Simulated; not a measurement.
# LuSb: the cost of one run

Method: DFT PBE, scalar-relativistic, plane waves, PAW.

3 further runs of the same task are left out: 2 that didn't finish, 1 set aside as unsound or not needed.

## (1) The structure to begin with

Symmetry: Pm-3m, No. 221, cubic system. Conventional cell: a = 3.543 Å, b = 3.543 Å, c = 3.543 Å, α = 90.00°, β = 90.00°, γ = 90.00°. Lu (site symmetry m-3m) has 8 Sb at 3.07 Å as nearest neighbours. Sb (site symmetry m-3m) is surrounded by 8 Lu at 3.07 Å.

Coordinates:

```xyz
2
Lattice="3.5428 0.0000 0.0000 0.0000 3.5428 0.0000 0.0000 0.0000 3.5428" Properties=species:S:1:pos:R:3 pbc="T T T"
Lu    1.7714    1.7714    1.7714
Sb    0.0000    0.0000    0.0000
```

Recipe of the guess: species swapped into a database cell of CdAu (Pm-3m, No. 221), with Lu on the Cd sites and Sb on the Au sites. Lengths come from tabulated atomic sizes and are only a guess.

## (2) A first look at the guess

Input file input.yaml:

```yaml
crystal:
  lattice:
    - [3.54278962, 0.0, 0.0]
    - [0.0, 3.54278962, 0.0]
    - [0.0, 0.0, 3.54278962]
  atoms:
    - { symbol: Lu, position: [0.5, 0.5, 0.5] }
    - { symbol: Sb, position: [0.0, 0.0, 0.0] }
basis:
  ecutwfc: 420
kpoints:
  mp_grid: { grid: [6, 6, 6] }
hamiltonian:
  xc: pbe
scf:
  occupations: { method: gaussian, width: 0.1 }
  lower_state_search: "off"
output:
  forces: true
  stress: true
  eigenvalues: true
```

Run with:

```
> dft run input.yaml --threads 1 --pin off --max-ram 2560MiB --backend cpu --events-out ev --progress --plain --runs-dir out
```

**Question.** How long does this run take on 1 thread of Arm Neoverse V1, shared host, and how much memory does it need?

About 2.1 s, with a peak of 0.31 GiB.
